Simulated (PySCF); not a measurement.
# C3H5BN2: the cost of one run

Computed with PySCF 2.14.0, with density-fitted response routines of our own, on a single molecule in the gas phase. Atoms count from 0, in the outputs and in this text.

## Step 1: Starting geometry

11 atoms, charge 0, multiplicity 1; geometry from: GFN2-xTB. The atoms were then displaced at random by about 0.01 Å, so the start is not that level's minimum.

Bonds of the start (Å): B0–N1 1.48, N1–C2 1.17, C2–C3 1.39, C3–C4 1.46, C4–N5 1.15, B0–H6 1.18, B0–H7 1.18, B0–H8 1.21, C3–H9 1.12, C3–H10 1.10.

## Step 2: Optimising the geometry at PBE0-D3(BJ)/def2-SVP

Job settings and geometry (Å):

```
{"job": {"xc": "PBE0", "basis": "def2-SVP", "d3": "d3bj", "grid": 1, "shake": 0.01, "kind": "geom"}, "charge": 0, "multiplicity": 1}
B      2.336450    -0.048380     0.154380
N      0.865550    -0.158760     0.037390
C     -0.290910    -0.281880    -0.046860
C     -1.671140    -0.402580    -0.144420
C     -2.285340     0.847580    -0.583380
N     -2.741210     1.848070    -0.915300
H      2.589660    -0.316200     1.275130
H      2.787820    -0.773100    -0.654600
H      2.547310     1.122990    -0.082050
H     -2.129180    -0.677640     0.844700
H     -1.970910    -1.185940    -0.860720
```

Run with:

```sh
$ OMP_NUM_THREADS=1 python probes_run.py task.json out
```

One launch serves the whole session: the jobs run in the order shown.

Q: Estimate the wall time and peak memory of this first job on 1 thread of Arm Neoverse V2, shared host.

About 22 s, with a peak of 0.43 GiB.
